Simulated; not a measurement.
# C₃H₇BS: a ladder of functionals and wavefunction methods

Aim: compute C₃H₇BS with functionals from several rungs and with coupled cluster, and see how far each lands from CCSD(T) at the basis-set limit for the atomisation energy.

Program: an electronic-structure code, Gaussian basis. Level of theory: functionals in def2-TZVPP, the program's frozen cores in correlated methods. These are calculated values, not measurements.

The runs, in order: LDA (SPW92), PBE-D4, revPBE-D4, BLYP-D4, r2SCAN-D4, B97M-V, PBE0-D4, B3LYP-D4, r2SCANh-D4, r2SCAN0-D4, HSE06-D4, BHLYP-D4, CAM-B3LYP-D4, LC-ωPBE, ωB97X-V, ωB97M-V, B2PLYP, PBE-QIDH; CCSD(T)/def2-SVP; CCSD(T)/def2-TZVPP; MP2/def2-QZVPP; extrapolation to the limit; RPA on PBE.

**1. Structure used throughout**

An earlier PBE0-D4 in a triple-zeta def2 set relaxation fixed the geometry.

12 atoms, charge 0, spin multiplicity 1.

Atoms are counted from 1 here; the program's logs count them from 0.

Bond lengths: B1–C2 1.558 Å, B1–S5 2.078 Å, B1–H6 1.199 Å, B1–H7 1.198 Å, C2–C3 1.491 Å, C2–C4 1.468 Å, C2–S5 1.861 Å, C3–H8 1.095 Å, C3–H9 1.093 Å, C3–H10 1.090 Å, C4–S5 1.829 Å, C4–H11 1.085 Å, C4–H12 1.087 Å. Angles: C2–B1–S5 59.5°, C2–B1–H6 118.9°, C2–B1–H7 118.2°, S5–B1–H6 107.3°, S5–B1–H7 112.4°, H6–B1–H7 121.2°, B1–C2–C3 129.2°, B1–C2–C4 108.5°, B1–C2–S5 74.3°, C3–C2–C4 121.9°, C3–C2–S5 119.9°, C4–C2–S5 65.4°, C2–C3–H8 108.3°, C2–C3–H9 112.5°, C2–C3–H10 110.9°, H8–C3–H9 108.1°, H8–C3–H10 107.6°, H9–C3–H10 109.3° and more.

**2. LDA**

This LDA is Slater exchange with PW92 correlation.

The input, in.yaml:

```yaml
crystal:
  periodic: [false, false, false]
  atoms:
    - {symbol: B, position_ang: [-0.854254, 1.285965, -0.250711]}
    - {symbol: C, position_ang: [-0.053337, 0.000362, 0.115170]}
    - {symbol: C, position_ang: [1.187196, -0.135906, 0.930290]}
    - {symbol: C, position_ang: [-0.618519, -1.130526, -0.631900]}
    - {symbol: S, position_ang: [0.064467, 0.158084, -1.735198]}
    - {symbol: H, position_ang: [-2.037938, 1.203004, -0.420142]}
    - {symbol: H, position_ang: [-0.323821, 2.348640, -0.091210]}
    - {symbol: H, position_ang: [0.897591, -0.374581, 1.959141]}
    - {symbol: H, position_ang: [1.841165, -0.933096, 0.568142]}
    - {symbol: H, position_ang: [1.741963, 0.802273, 0.953214]}
    - {symbol: H, position_ang: [-1.698171, -1.211049, -0.710342]}
    - {symbol: H, position_ang: [-0.069546, -2.068270, -0.652355]}
basis:
  gaussian: {orbitals: def2-TZVPP}
hamiltonian: {xc: lda}
output: {orbitals: {seedname: orbitals}}
```

After this run come: PBE-D4 (GGA); revPBE-D4 (GGA); BLYP-D4 (GGA); r2SCAN-D4 (meta-GGA); B97M-V (meta-GGA); PBE0-D4 (hybrid); B3LYP-D4 (hybrid); r2SCANh-D4 (hybrid); r2SCAN0-D4 (hybrid); HSE06-D4 (hybrid); BHLYP-D4 (hybrid); CAM-B3LYP-D4 (range-separated); LC-ωPBE (range-separated); ωB97X-V (range-separated); ωB97M-V (range-separated); B2PLYP (double hybrid); PBE-QIDH (double hybrid); CCSD(T) in def2-SVP; CCSD(T) in def2-TZVPP; MP2 in def2-QZVPP; RPA on PBE orbitals.

**Question.** What will the summary of the whole plan be? Wanted: atomisation energy, CCSD(T)/CBS; farthest beyond LDA; mean size of error, GGA; mean size of error, meta-GGA; mean size of error, hybrid; mean size of error, range-separated; mean size of error, double hybrid; gap, smallest and largest; T1 diagnostic.

The runs gave:

```
                               quantity                                                 value
        atomisation energy, CCSD(T)/CBS                                         4620.6 kJ/mol
 functionals within 23.1 kJ/mol (0.5 %)  BLYP-D4, B3LYP-D4, r2SCAN0-D4, CAM-B3LYP-D4, LC-ωPBE
                    farthest beyond LDA                                PBE-D4 (+134.6 kJ/mol)
                mean size of error, GGA                                           59.2 kJ/mol
           mean size of error, meta-GGA                                           49.4 kJ/mol
             mean size of error, hybrid                                           48.0 kJ/mol
    mean size of error, range-separated                                           21.9 kJ/mol
      mean size of error, double hybrid                                           32.6 kJ/mol
              gap, smallest and largest             4.87 eV (LDA (SPW92)), 12.14 eV (LC-ωPBE)
                          T1 diagnostic                                                0.0116
triples share of the correlation energy                                                 4.6 %
```

In words: The LDA atomisation energy is off by 689.1 kJ/mol (15 %): it overbinds. PBE-D4 is off by +134.6 kJ/mol. Double hybrids carry the basis error of their MP2 part in triple zeta, and no dispersion term here, so their miss is partly the set-up's. By mean error the best rung here is range-separated (21.9 kJ/mol) and the worst beyond LDA is GGA (59.2 kJ/mol). The gap between the best rungs is small, so their order is not settled. The reference freezes the cores and leaves out relativity and excitations past (T), so misses under about 23.1 kJ/mol can't be ranked. Hartree-Fock recovers 74 % of the binding; the rest is correlation. CCSD(T) in def2-SVP is off by -200.1 kJ/mol, more than most functionals: a good method in a small basis is no reference. Orbital gaps span 4.9 to 12.1 eV; exact exchange widens them.

Time and hardware: 22 of the runs behind this (inputs of 12 atoms) needed 1.7 s to 2.7 min of wall time each (median 5.8 s), on 4 threads (processor not recorded). Among them: revPBE-D4/def2-TZVPP single point, 2.6 s; PBE-D4/def2-TZVPP single point, 3 s; CAM-B3LYP-D4/def2-TZVPP single point, 3.8 s; r2SCANh-D4/def2-TZVPP single point, 6 s; B97M-V/def2-TZVPP single point, 11 s; CCSD(T)/def2-TZVPP single point, 2.7 min. This isn't a like-for-like benchmark. The program was a development build.
